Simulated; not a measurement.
# K3TbTe2: one candidate of a structure search, part 2 of 3

Aim: relax a trial structure of K3TbTe2 and see where it ends.

DFT PBE, scalar-relativistic, plane waves, PAW; 4f electrons in the core of a trivalent norm-conserving potential. The steps go on from the part before.

## 3. Rough relaxation on the coarse mesh

input.yaml: that of step 2 with these lines changed.

```diff
@@ -28 +28,6 @@
   eigenvalues: true
+relax:
+  adjacent_minimum: "off"
+  f_tol: 0.04
+  max_steps: 70
+  cell: { stress_tol: 0.4 }
```

Run with:

```console
dft run input.yaml --threads 1 --pin off --max-ram 2560MiB --backend cpu --events-out ev --progress --plain --runs-dir out
```

Output:

```text
Warning: RAYON_NUM_THREADS=1 ignored (pool sized by the plan → 1); use --threads N
Tb: read from a norm-conserving record beside PAW files; such a site has no one-centre terms, and under a hybrid no exact exchange with its core (scaled_semilocal), whatever hamiltonian.pseudopotentials.frozen_core_exchange says
Engine: dft, x86_64-unknown-linux-gnu
Pseudopotentials: kind: paw
Pseudopotential: K, paw, valence charge 9, recommended cutoff 420 eV (normal), K.paw
Pseudopotential: Tb, nc, valence charge 11, recommended cutoff 680.284656 eV (normal), <dir>
Pseudopotential: Te, paw, valence charge 16, recommended cutoff 420 eV (normal), Te.paw
Functional definition: PBE
  parameter kappa = 0.804
  parameter beta = 0.06672455060314922
  exchange = pbe_x(kappa = kappa, mu = beta*pi^2/3)
  correlation = pbe_c(beta = beta)
Crystal: 6 atoms, lattice volume = 230.534 Å³
Basis set: ecut = 690 eV, 9513 PW (Γ), exchange–correlation on 120×120×120 points (8 copies of the dense FFT grid, shifted against one another)
Bands: 42, of which v1, the nominal top of the filled ones, is band 35 counted from 1 (34 counted from 0)
Symmetry: 24 space group operations
Space group: P6/mmm (ITA 191), of the structure as read, at distance tolerance 6.1e-5 Å
k-points: 9 of 36
Non-local potential: K, projectors of the file, l = 0: 3, l = 1: 2, l = 2: 2
Non-local potential: Tb, projectors of the file, l = 0: 2, l = 1: 2, l = 2: 2, l = 3: 1
Non-local potential: Te, projectors of the file, l = 0: 2, l = 1: 2, l = 2: 2, l = 3: 2
PAW form: soft (Blöchl's): semilocal exchange-correlation on the pseudo side does not see the compensation charge
PAW one-centre angular grid: K, 110 points (default); XC on 64 Gauss nodes
PAW one-centre angular grid: Te, 590 points (default); XC on 64 Gauss nodes
Initial density: superposition of atomic densities (chi_scale 0.1, normalization cell, long waves kept (reshape's long-wave potential 0.01 eV rms))
Initial wavefunctions: pseudopotential atomic-orbital guess
Functional: x = pbe(κ = 0.804, μ = 0.2195149727645171), c = pbe(β = 0.06672455060314922)
SCF iter   1: F=—  HF=-19719.600321 eV  |F-HF|=—  |Δ(HF+E_count)|=         —  Δρ=4.53e-2  dr2=1.09e1  ethr=3.10e-3  ⟨swp⟩=11.7  Hψ=1937  notcnv=0
preconditioner: auto → LDOS  [metal: Δε(μ)=0.038 eV  Ē_g=4.853 eV  σ=0.100 eV  W_gap=0.21  n_scr=40 (ndim 8)  ℏωp=9.6 eV  f_vac=0.117  D(μ)=12.92/eV (n_scr^D=144)  β→1.0]
SCF iter   2: F=—  HF=-19719.774046 eV  |F-HF|=—  |Δ(HF+E_count)|=   1.74e-1  Δρ=5.17e-2  dr2=1.36e1  ethr=3.10e-3  ⟨swp⟩=5.4  Hψ=1379  notcnv=0  defer=9
SCF iter   3: F=—  HF=-19716.223340 eV  |F-HF|=—  |Δ(HF+E_count)|=    3.55e0  Δρ=9.70e-3  dr2=2.02e-1  ethr=3.10e-3  ⟨swp⟩=5.0  Hψ=1047  notcnv=0  defer=10
SCF iter   4: F=—  HF=-19716.233800 eV  |F-HF|=—  |Δ(HF+E_count)|=   1.05e-2  Δρ=3.85e-3  dr2=2.31e-2  ethr=2.88e-4  ⟨swp⟩=3.2  Hψ=910  notcnv=0  defer=9
SCF iter   5: F=—  HF=-19716.244440 eV  |F-HF|=—  |Δ(HF+E_count)|=   1.06e-2  Δρ=1.72e-3  dr2=8.04e-3  ethr=3.30e-5  ⟨swp⟩=2.9  Hψ=673  notcnv=0  defer=9
SCF iter   6: F=—  HF=-19716.245001 eV  |F-HF|=—  |Δ(HF+E_count)|=   5.61e-4  Δρ=7.71e-4  dr2=1.89e-3  ethr=1.15e-5  ⟨swp⟩=2.7  Hψ=683  notcnv=0  defer=9
SCF iter   7: F=—  HF=-19716.245551 eV  |F-HF|=—  |Δ(HF+E_count)|=   5.50e-4  Δρ=3.13e-4  dr2=9.86e-4  ethr=2.71e-6  ⟨swp⟩=2.7  Hψ=685  notcnv=0  defer=9
SCF iter   8: F=—  HF=-19716.245482 eV  |F-HF|=—  |Δ(HF+E_count)|=   6.91e-5  Δρ=1.53e-4  dr2=1.13e-4  ethr=1.41e-6  ⟨swp⟩=2.6  Hψ=476  notcnv=0  defer=9
SCF iter   9: F=—  HF=-19716.245481 eV  |F-HF|=—  |Δ(HF+E_count)|=   1.12e-6  Δρ=7.53e-5  dr2=1.47e-5  ethr=1.62e-7  ⟨swp⟩=2.1  Hψ=553  notcnv=0  defer=9
SCF iter  10: F=—  HF=-19716.245584 eV  |F-HF|=—  |Δ(HF+E_count)|=   1.03e-4  Δρ=2.82e-5  dr2=1.62e-6  ethr=2.10e-8  ⟨swp⟩=2.1  Hψ=565  notcnv=0  defer=9
SCF iter  11: F=—  HF=-19716.245584 eV  |F-HF|=—  |Δ(HF+E_count)|=   7.06e-7  Δρ=9.48e-6  dr2=1.89e-7  ethr=2.31e-9  ⟨swp⟩=3.0  Hψ=741  notcnv=0  defer=9
SCF iter  12: F=-19716.245584 eV  HF=-19716.245584 eV  |F-HF|=9.43e-9  |Δ(HF+E_count)|=   1.76e-8  Δρ=2.43e-6  dr2=2.36e-8  ethr=1.43e-10  ⟨swp⟩=12.9  Hψ=2100  notcnv=0
SCF 1 converged in 12 iterations: F = -19716.245584 eV  dr2 = 2.36e-8
relax step   1: F+E_penalty+E_count = -19716.24558434 eV  Δ(F+E_penalty+E_count) = +0.000e0 eV  max|allowed force component| = 1.929e1 eV/Å  Δτ_max = 0.0000 Å  P = +32.534 GPa  Ω = 230.534 Å³  (12 SCF iters, dr2 threshold 1.00e-7 eV, accepted)
Crystal: 6 atoms, lattice volume = 243.867 Å³
Basis set: ecut = 690 eV, 9947 PW (Γ), exchange–correlation on 120×120×120 points (8 copies of the dense FFT grid, shifted against one another)
Initial density: handed on by an earlier stage of this run
Initial wavefunctions: those handed on with the density
iter 1 solved again at ethr=1.69e-3 eV; its pass at ethr=3.10e-3 eV (dr2=1.18e0 eV) is discarded
SCF iter   1: F=—  HF=-19723.137243 eV  |F-HF|=—  |Δ(HF+E_count)|=         —  Δρ=1.44e-2  dr2=1.18e0  ethr=1.69e-3  ⟨swp⟩=1.7  Hψ=2264  notcnv=0
preconditioner: auto → LDOS  [metal: Δε(μ)=0.029 eV  Ē_g=4.990 eV  σ=0.100 eV  W_gap=0.16  n_scr=52 (ndim 8)  ℏωp=8.9 eV  f_vac=0.128  D(μ)=5.36/eV (n_scr^D=28)  β→1.0]
SCF iter   2: F=—  HF=-19722.905590 eV  |F-HF|=—  |Δ(HF+E_count)|=   2.32e-1  Δρ=4.09e-3  dr2=6.17e-2  ethr=1.68e-3  ⟨swp⟩=3.3  Hψ=601  notcnv=0
SCF iter   3: F=—  HF=-19722.894207 eV  |F-HF|=—  |Δ(HF+E_count)|=   1.14e-2  Δρ=2.16e-3  dr2=3.41e-2  ethr=8.81e-5  ⟨swp⟩=3.0  Hψ=843  notcnv=0  defer=4
SCF iter   4: F=—  HF=-19722.892526 eV  |F-HF|=—  |Δ(HF+E_count)|=   1.68e-3  Δρ=1.47e-3  dr2=7.38e-3  ethr=4.87e-5  ⟨swp⟩=2.8  Hψ=703  notcnv=0  defer=4
SCF iter   5: F=—  HF=-19722.890750 eV  |F-HF|=—  |Δ(HF+E_count)|=   1.78e-3  Δρ=4.05e-4  dr2=3.20e-4  ethr=1.05e-5  ⟨swp⟩=3.0  Hψ=694  notcnv=0  defer=4
SCF iter   6: F=—  HF=-19722.890910 eV  |F-HF|=—  |Δ(HF+E_count)|=   1.60e-4  Δρ=1.40e-4  dr2=5.54e-5  ethr=4.57e-7  ⟨swp⟩=2.4  Hψ=716  notcnv=0  defer=8
SCF iter   7: F=—  HF=-19722.890927 eV  |F-HF|=—  |Δ(HF+E_count)|=   1.75e-5  Δρ=5.57e-5  dr2=1.55e-5  ethr=7.92e-8  ⟨swp⟩=3.1  Hψ=657  notcnv=0  defer=8
SCF iter   8: F=—  HF=-19722.890926 eV  |F-HF|=—  |Δ(HF+E_count)|=   1.36e-6  Δρ=2.34e-5  dr2=1.48e-6  ethr=2.22e-8  ⟨swp⟩=2.8  Hψ=578  notcnv=0  defer=8
SCF iter   9: F=-19722.890926 eV  HF=-19722.890926 eV  |F-HF|=4.64e-8  |Δ(HF+E_count)|=   1.34e-7  Δρ=7.34e-6  dr2=1.78e-7  ethr=8.57e-10  ⟨swp⟩=11.3  Hψ=1962  notcnv=0
SCF 2 converged in 9 iterations: F = -19722.890926 eV  dr2 = 1.78e-7
relax step   2: F+E_penalty+E_count = -19722.89092573 eV  Δ(F+E_penalty+E_count) = -6.645e0 eV  max|allowed force component| = 9.711e0 eV/Å  Δτ_max = 0.1944 Å  P = +22.357 GPa  Ω = 243.867 Å³  energy of the carried Pulay correction = -1.999e-4 eV  (9 SCF iters, dr2 threshold 6.00e-7 eV, accepted)
Crystal: 6 atoms, lattice volume = 258.846 Å³
Basis set: ecut = 690 eV, 10663 PW (Γ), exchange–correlation on 120×120×120 points (8 copies of the dense FFT grid, shifted against one another)
iter 1 solved again at ethr=7.25e-4 eV; its pass at ethr=3.10e-3 eV (dr2=5.07e-1 eV) is discarded
SCF iter   1: F=—  HF=-19726.933048 eV  |F-HF|=—  |Δ(HF+E_count)|=         —  Δρ=7.71e-3  dr2=5.21e-1  ethr=7.25e-4  ⟨swp⟩=1.7  Hψ=2132  notcnv=0
preconditioner: auto → LDOS  [metal: Δε(μ)=0.078 eV  Ē_g=4.881 eV  σ=0.100 eV  W_gap=0.41  n_scr=52 (ndim 8)  ℏωp=8.6 eV  f_vac=0.100  D(μ)=9.74/eV (n_scr^D=70)  β→1.0]
SCF iter   2: F=—  HF=-19726.847997 eV  |F-HF|=—  |Δ(HF+E_count)|=   8.51e-2  Δρ=7.49e-3  dr2=2.50e-1  ethr=7.25e-4  ⟨swp⟩=3.9  Hψ=914  notcnv=0
SCF iter   3: F=—  HF=-19726.815858 eV  |F-HF|=—  |Δ(HF+E_count)|=   3.21e-2  Δρ=1.58e-3  dr2=1.78e-2  ethr=3.58e-4  ⟨swp⟩=3.0  Hψ=934  notcnv=0  defer=5
SCF iter   4: F=—  HF=-19726.814628 eV  |F-HF|=—  |Δ(HF+E_count)|=   1.23e-3  Δρ=4.85e-4  dr2=1.54e-3  ethr=2.55e-5  ⟨swp⟩=2.6  Hψ=691  notcnv=0  defer=5
SCF iter   5: F=—  HF=-19726.814874 eV  |F-HF|=—  |Δ(HF+E_count)|=   2.46e-4  Δρ=1.74e-4  dr2=1.51e-4  ethr=2.20e-6  ⟨swp⟩=3.3  Hψ=672  notcnv=0  defer=5
SCF iter   6: F=—  HF=-19726.815006 eV  |F-HF|=—  |Δ(HF+E_count)|=   1.32e-4  Δρ=9.23e-5  dr2=7.54e-5  ethr=2.16e-7  ⟨swp⟩=2.6  Hψ=697  notcnv=0  defer=5
SCF iter   7: F=—  HF=-19726.814997 eV  |F-HF|=—  |Δ(HF+E_count)|=   8.76e-6  Δρ=4.25e-5  dr2=1.75e-5  ethr=1.08e-7  ⟨swp⟩=2.9  Hψ=686  notcnv=0  defer=5
SCF iter   8: F=—  HF=-19726.814998 eV  |F-HF|=—  |Δ(HF+E_count)|=   4.08e-7  Δρ=1.97e-5  dr2=2.27e-6  ethr=2.50e-8  ⟨swp⟩=2.1  Hψ=453  notcnv=0  defer=5
SCF iter   9: F=-19726.814998 eV  HF=-19726.814998 eV  |F-HF|=1.25e-8  |Δ(HF+E_count)|=   1.50e-8  Δρ=8.24e-6  dr2=1.82e-7  ethr=8.57e-10  ⟨swp⟩=12.2  Hψ=1857  notcnv=0
SCF 3 converged in 9 iterations: F = -19726.814998 eV  dr2 = 1.82e-7
relax step   3: F+E_penalty+E_count = -19726.81499769 eV  Δ(F+E_penalty+E_count) = -3.924e0 eV  max|allowed force component| = 6.051e-1 eV/Å  Δτ_max = 0.0657 Å  P = +15.947 GPa  Ω = 258.846 Å³  energy of the carried Pulay correction = -4.115e-4 eV  (9 SCF iters, dr2 threshold 6.00e-7 eV, accepted)
[... from here on, the SCF cycles and remarks between the steps are left out ...]
relax step   4: F+E_penalty+E_count = -19729.18384919 eV  Δ(F+E_penalty+E_count) = -2.369e0 eV  max|allowed force component| = 2.039e-1 eV/Å  Δτ_max = 0.0086 Å  P = +10.818 GPa  Ω = 275.565 Å³  energy of the carried Pulay correction = -6.330e-4 eV  (8 SCF iters, dr2 threshold 6.00e-7 eV, accepted)
relax step   5: F+E_penalty+E_count = -19730.93046581 eV  Δ(F+E_penalty+E_count) = -1.747e0 eV  max|allowed force component| = 5.936e-1 eV/Å  Δτ_max = 0.0011 Å  P = +8.008 GPa  Ω = 296.639 Å³  energy of the carried Pulay correction = -8.924e-4 eV  (11 SCF iters, dr2 threshold 6.00e-7 eV, accepted)
relax step   6: F+E_penalty+E_count = -19732.27613211 eV  Δ(F+E_penalty+E_count) = -1.346e0 eV  max|allowed force component| = 9.824e-1 eV/Å  Δτ_max = 0.0108 Å  P = +5.785 GPa  Ω = 314.250 Å³  energy of the carried Pulay correction = -1.094e-3 eV  (9 SCF iters, dr2 threshold 6.00e-7 eV, accepted)
relax step   7: F+E_penalty+E_count = -19733.21102591 eV  Δ(F+E_penalty+E_count) = -9.349e-1 eV  max|allowed force component| = 6.331e-1 eV/Å  Δτ_max = 0.0204 Å  P = +3.589 GPa  Ω = 330.333 Å³  energy of the carried Pulay correction = -1.268e-3 eV  (7 SCF iters, dr2 threshold 6.00e-7 eV, accepted)
relax step   8: F+E_penalty+E_count = -19733.76305884 eV  Δ(F+E_penalty+E_count) = -5.520e-1 eV  max|allowed force component| = 4.322e-1 eV/Å  Δτ_max = 0.0248 Å  P = +1.970 GPa  Ω = 349.805 Å³  energy of the carried Pulay correction = -1.465e-3 eV  (8 SCF iters, dr2 threshold 6.00e-7 eV, accepted)
relax step   9: F+E_penalty+E_count = -19734.12550425 eV  Δ(F+E_penalty+E_count) = -3.624e-1 eV  max|allowed force component| = 3.899e-1 eV/Å  Δτ_max = 0.0363 Å  P = +0.895 GPa  Ω = 369.816 Å³  energy of the carried Pulay correction = -1.655e-3 eV  (9 SCF iters, dr2 threshold 6.00e-7 eV, accepted)
relax step  10: F+E_penalty+E_count = -19734.28942040 eV  Δ(F+E_penalty+E_count) = -1.639e-1 eV  max|allowed force component| = 1.907e-1 eV/Å  Δτ_max = 0.0571 Å  P = +0.154 GPa  Ω = 379.068 Å³  energy of the carried Pulay correction = -1.739e-3 eV  (7 SCF iters, dr2 threshold 6.00e-7 eV, accepted)
relax step  11: F+E_penalty+E_count = -19734.29974407 eV  Δ(F+E_penalty+E_count) = -1.032e-2 eV  max|allowed force component| = 5.521e-2 eV/Å  Δτ_max = 0.0020 Å  P = -0.044 GPa  Ω = 379.565 Å³  energy of the carried Pulay correction = -1.743e-3 eV  (6 SCF iters, dr2 threshold 6.00e-7 eV, accepted)
relax step  12: F+E_penalty+E_count = -19734.30199991 eV  Δ(F+E_penalty+E_count) = -2.256e-3 eV  max|allowed force component| = 5.544e-3 eV/Å  Δτ_max = 0.0015 Å  P = -0.076 GPa  Ω = 377.469 Å³  energy of the carried Pulay correction = -1.725e-3 eV  (7 SCF iters, dr2 threshold 1.90e-7 eV, accepted)
relax step  13: F+E_penalty+E_count = -19734.61442635 eV  Δ(F+E_penalty+E_count) = -3.124e-1 eV  max|allowed force component| = 1.817e-2 eV/Å  Δτ_max = 0.0000 Å  P = +0.445 GPa  Ω = 377.469 Å³  stress off target by 1.14e0 GPa  SCF on the basis re-selected at this cell (its energy is not comparable with the rows above)  (8 SCF iters)
relax step  14: F+E_penalty+E_count = -19734.63780127 eV  Δ(F+E_penalty+E_count) = -2.337e-2 eV  max|allowed force component| = 2.626e-2 eV/Å  Δτ_max = 0.0140 Å  P = +0.230 GPa  Ω = 380.183 Å³  energy of the carried Pulay correction = -1.973e-5 eV  (6 SCF iters, dr2 threshold 6.00e-7 eV, accepted)
relax step  15: F+E_penalty+E_count = -19734.64399543 eV  Δ(F+E_penalty+E_count) = -6.194e-3 eV  max|allowed force component| = 9.636e-3 eV/Å  Δτ_max = 0.0080 Å  P = -0.053 GPa  Ω = 392.414 Å³  energy of the carried Pulay correction = -1.080e-4 eV  (6 SCF iters, dr2 threshold 5.47e-7 eV, accepted)
Basis set: ecut = 690 eV, 16151 PW (Γ), exchange–correlation on 120×120×180 points (8 copies of the dense FFT grid, shifted against one another)
iter 1 solved again at ethr=2.88e-5 eV; its pass at ethr=3.10e-3 eV (dr2=2.02e-2 eV) is discarded
SCF iter   1: F=—  HF=-19734.643208 eV  |F-HF|=—  |Δ(HF+E_count)|=         —  Δρ=3.95e-5  dr2=1.42e-6  ethr=2.88e-5  ⟨swp⟩=3.0  Hψ=2252  notcnv=0
eigensolver tolerance schedule: the retry pair's looser diagonalisation over-reported the residual by 14189.59 of it (diagonalisation noise at an unbounded share of the residual, at the tolerance the schedule requests for it); recorded, not acted on — ethr = c·dr2/N_el stays at c = 1.0e-1
preconditioner: auto → LDOS  [metal: Δε(μ)=0.113 eV  Ē_g=3.153 eV  σ=0.100 eV  W_gap=0.49  n_scr=54 (ndim 8)  ℏωp=7.0 eV  f_vac=0.299  D(μ)=3.00/eV (n_scr^D=8)  β→1.0]
SCF iter   2: F=—  HF=-19734.644141 eV  |F-HF|=—  |Δ(HF+E_count)|=   9.33e-4  Δρ=1.94e-5  dr2=3.62e-6  ethr=2.03e-9  ⟨swp⟩=5.1  Hψ=1158  notcnv=0
SCF iter   3: F=—  HF=-19734.644140 eV  |F-HF|=—  |Δ(HF+E_count)|=   6.66e-7  Δρ=9.13e-6  dr2=2.58e-7  ethr=2.03e-9  ⟨swp⟩=2.7  Hψ=717  notcnv=0
SCF iter   4: F=—  HF=-19734.644139 eV  |F-HF|=—  |Δ(HF+E_count)|=   8.56e-7  Δρ=5.13e-6  dr2=1.46e-7  ethr=3.69e-10  ⟨swp⟩=3.6  Hψ=666  notcnv=0
SCF iter   5: F=—  HF=-19734.644140 eV  |F-HF|=—  |Δ(HF+E_count)|=   9.17e-7  Δρ=2.14e-6  dr2=4.31e-8  ethr=2.09e-10  ⟨swp⟩=2.9  Hψ=659  notcnv=0
SCF iter   6: F=-19734.644140 eV  HF=-19734.644140 eV  |F-HF|=3.93e-10  |Δ(HF+E_count)|=   1.06e-8  Δρ=5.33e-7  dr2=2.10e-9  ethr=5.49e-12  ⟨swp⟩=7.4  Hψ=2209  notcnv=0
SCF 16 converged in 6 iterations: F = -19734.644140 eV  dr2 = 2.10e-9
relax step  16: F+E_penalty+E_count = -19734.64414004 eV  Δ(F+E_penalty+E_count) = -1.446e-4 eV  max|allowed force component| = 9.789e-3 eV/Å  Δτ_max = 0.0000 Å  P = -0.053 GPa  Ω = 392.414 Å³  stress off target by 1.25e-1 GPa  SCF on the basis re-selected at this cell (its energy is not comparable with the rows above)  (6 SCF iters)
basis re-selected at this cell: Δ(F+E_penalty+E_count) = -1.446e-4 eV, ΔP = +0.001 GPa vs the last step (what re-selecting the basis moved, of the pressure what is left beyond the Pulay correction that the steps carried, after the strain that the cell walked since its last selection, with what the two solves' SCF thresholds leave and, on support functions, any second-order correction that the steps lacked; it is no measure of the basis error at this ecutwfc). The dense FFT grid was sized anew with the basis: this SCF ran on 60×60×90 points, the steps before it on 60×60×81, so part of this shift can come from that change (see relax.cell in the input reference). This SCF's stress stands 1.25e-1 GPa from its target on what of the cell is left free (relax.cell.stress_tol is 4.00e-1 GPa) and its largest allowed force component is 9.79e-3 eV/Å (relax.f_tol is 4.00e-2 eV/Å): within both
SCF converged after 6 iterations
Free energy (F): -19734.644140 eV
Harris-Foulkes:  -19734.644140 eV  (|F-HF|=3.93e-10)
Internal energy: -19734.629131 eV  (E = F + TS)
E sigma→0 (E₀):  -19734.636636 eV
Entropy (-TS):   -0.015009 eV (-2.501 meV/atom)
Fermi energy:    2.790999 eV
--- Per-component energies (eV) ---
  E_band       = -1333.617803
  E_kinetic    = 1395.641003
  E_local      = -8591.316826  (includes V_loc(G=0)·N_el)
  E_nonlocal   = -549.203385
  E_hartree    = 4076.548153
  E_xc         = -942.346050
  E_vxc        = -893.394930  (∫ρ·V_xc dr)
  E_paw        = -11671.217935  (= ΣΔE_a)
  E_vpaw       = -848.439083  (= ΣTr[D̂ρ^β])
  E_aug_tail   = 0.000091  (compensation charges beyond the density's cutoff)
  E_ewald      = -3452.734181
  E_smearing   = -0.015009  (= −TS)
  E_closure    = -0.000000  (closes the sum)
  Σ components = -19734.644140   (vs F -19734.644140, Δ=0.00e0)
--- Forces (eV/Å), atoms counted from 1 ---
  atom   1  K      0.00000000    -0.00000000     0.00000000
  atom   2  K     -0.00000000     0.00000000     0.00000000
  atom   3  K      0.00000000     0.00000000     0.00000000
  atom   4  Tb     0.00000000     0.00000000     0.00000000
  atom   5  Te     0.00000000     0.00000000     0.00978882
  atom   6  Te     0.00000000     0.00000000    -0.00978882
  max |Σ_I F_I| component: 2.52e-29 eV/Å
--- Stress (GPa, compression-positive) ---
       -0.016330      -0.000000       0.000000
       -0.000000      -0.016330       0.000000
        0.000000       0.000000      -0.125009
  P = ⅓ Tr σ = -0.0526 GPa (-0.526 kbar)
--- Band table (eV; the first three rows and the last of 9) ---
  k-point 0: bands = ["-45.0218", "-33.5162", "-33.5162", "-33.5162", "-33.5162", "-33.4753", "-33.4753", "-33.4742", "-33.4742", "-33.4730", "-33.4701", "-30.0736", "-29.9828", "-29.9828", "-21.8052", "-21.8052", "-21.3798", "-14.1315", "-13.6700", "-13.6700", "-13.4977", "-13.3857", "-13.3857", "-13.2980", "-13.2980", "-13.2214", "-7.9955", "-7.4260", "-1.0183", "0.5997", "0.5997", "0.6571", "0.6571", "1.7030", "1.9454", "2.6019", "3.5401", "3.5401", "4.3292", "4.3461", "4.3461", "4.6190"]
  k-point 1: bands = ["-45.0218", "-33.5162", "-33.5162", "-33.5162", "-33.5162", "-33.4753", "-33.4753", "-33.4742", "-33.4742", "-33.4740", "-33.4691", "-30.0736", "-29.9828", "-29.9828", "-21.8052", "-21.8052", "-21.3798", "-14.1315", "-13.6700", "-13.6700", "-13.4977", "-13.3857", "-13.3857", "-13.2980", "-13.2980", "-13.2214", "-7.9299", "-7.5136", "-0.7095", "0.4720", "0.4720", "0.8081", "0.8081", "1.2489", "1.8721", "2.4464", "3.5564", "3.5564", "4.2254", "4.2254", "4.5200", "4.6042"]
  k-point 2: bands = ["-45.0218", "-33.5162", "-33.5162", "-33.5162", "-33.5162", "-33.4753", "-33.4753", "-33.4747", "-33.4742", "-33.4742", "-33.4684", "-30.0736", "-29.9828", "-29.9828", "-21.8052", "-21.8052", "-21.3798", "-14.1315", "-13.6700", "-13.6700", "-13.4977", "-13.3857", "-13.3857", "-13.2980", "-13.2980", "-13.2214", "-7.8123", "-7.6528", "-0.0697", "0.3909", "0.4143", "0.4143", "0.8902", "0.8902", "2.0092", "2.2259", "3.5736", "3.5736", "4.1178", "4.1178", "4.5902", "4.6049"]
  k-point 8: bands = ["-45.0218", "-33.5162", "-33.5162", "-33.5162", "-33.5162", "-33.4753", "-33.4753", "-33.4747", "-33.4742", "-33.4742", "-33.4684", "-30.0285", "-30.0285", "-29.9829", "-21.8052", "-21.8052", "-21.3798", "-13.8245", "-13.8245", "-13.5204", "-13.4623", "-13.4413", "-13.4413", "-13.3865", "-13.3501", "-13.3501", "-7.7722", "-7.6587", "0.0724", "0.0724", "0.1032", "0.4139", "0.8297", "0.8297", "2.9376", "3.4380", "3.4380", "3.5549", "3.5549", "4.1461", "4.1461", "4.7526"]
--- Relaxed structure (14 steps of the walk, 14 accepted, 2 SCFs on fresh bases) ---
  F+E_penalty+E_count = -19734.64414004 eV   max|allowed force component| = 9.789e-3 eV/Å   (the final SCF, on the basis selected at the relaxed cell)
  cell:  # Å, volume = 392.4145 Å³
    - [6.881324068928624, 3.0842799556188088e-9, 0.0]
    - [-3.4406620371353767, 5.9594014538233475, 0.0]
    - [0.0, 0.0, 9.569083517241866]
  atoms:
    - { symbol: K, position: [0.5, 0.0, 4.5053641109402275e-20] }
    - { symbol: K, position: [-5.551115123125783e-17, 0.5, 4.5053641109402275e-20] }
    - { symbol: K, position: [0.5, 0.4999999999999999, 4.5053641109402275e-20] }
    - { symbol: Tb, position: [2.3610921648963448e-35, 3.963889199293417e-36, 0.5] }
    - { symbol: Te, position: [1.5143136651895002e-35, -3.4386416448466273e-35, 0.1955063835176712] }
    - { symbol: Te, position: [-2.286683612853937e-35, 1.1697022769239027e-35, 0.8044936164823288] }
```

Run time: 9.2 min. Hardware: 1 thread of Intel Xeon at 2.50GHz (Skylake/Cascade Lake), shared host; peak memory 0.89 GiB.

Step by step:

| step | E - E(step 1) (eV/cell) | largest force component (eV/Å) | pressure (GPa) | volume (Å³) |
| --- | --- | --- | --- | --- |
| 1 | 0.0000 | 19.2869 | 32.53 | 230.53 |
| 2 | -6.6453 | 9.7114 | 22.36 | 243.87 |
| 3 | -10.5694 | 0.6051 | 15.95 | 258.85 |
| 4 | -12.9383 | 0.2039 | 10.82 | 275.57 |
| 5 | -14.6849 | 0.5936 | 8.01 | 296.64 |
| 6 | -16.0305 | 0.9824 | 5.79 | 314.25 |
| 7 | -16.9654 | 0.6331 | 3.59 | 330.33 |
| 8 | -17.5175 | 0.4322 | 1.97 | 349.81 |
| 9 | -17.8799 | 0.3899 | 0.90 | 369.82 |
| 10 | -18.0438 | 0.1907 | 0.15 | 379.07 |
| 11 | -18.0542 | 0.0552 | -0.04 | 379.57 |
| 12 | -18.0564 | 0.0055 | -0.08 | 377.47 |
| 13 | -18.3688 | 0.0182 | 0.45 | 377.47 |
| 14 | -18.3922 | 0.0263 | 0.23 | 380.18 |
| 15 | -18.3984 | 0.0096 | -0.05 | 392.41 |
| 16 | -18.3986 | 0.0098 | -0.05 | 392.41 |

Step 1 is the start. Steps 13, 16 each repeat the geometry before them on a plane-wave basis chosen anew, so the energy can jump there without any move.

|  | before | after | change |
| --- | --- | --- | --- |
| a (Å) | 6.441 | 6.881 | +6.8 % |
| b (Å) | 6.441 | 6.881 | +6.8 % |
| c (Å) | 6.417 | 9.569 | +49.1 % |
| volume (Å³/atom) | 38.42 | 65.40 | +70.2 % |
| shortest distance (Å) | 2.003 | 2.914 | +45.5 % |
| space group (0.01 Å) | P6/mmm | P6/mmm | same |

The run keeps the 24 symmetry operations of the start, so it could not have lowered the symmetry.

(Continued in part 3 of 3.)
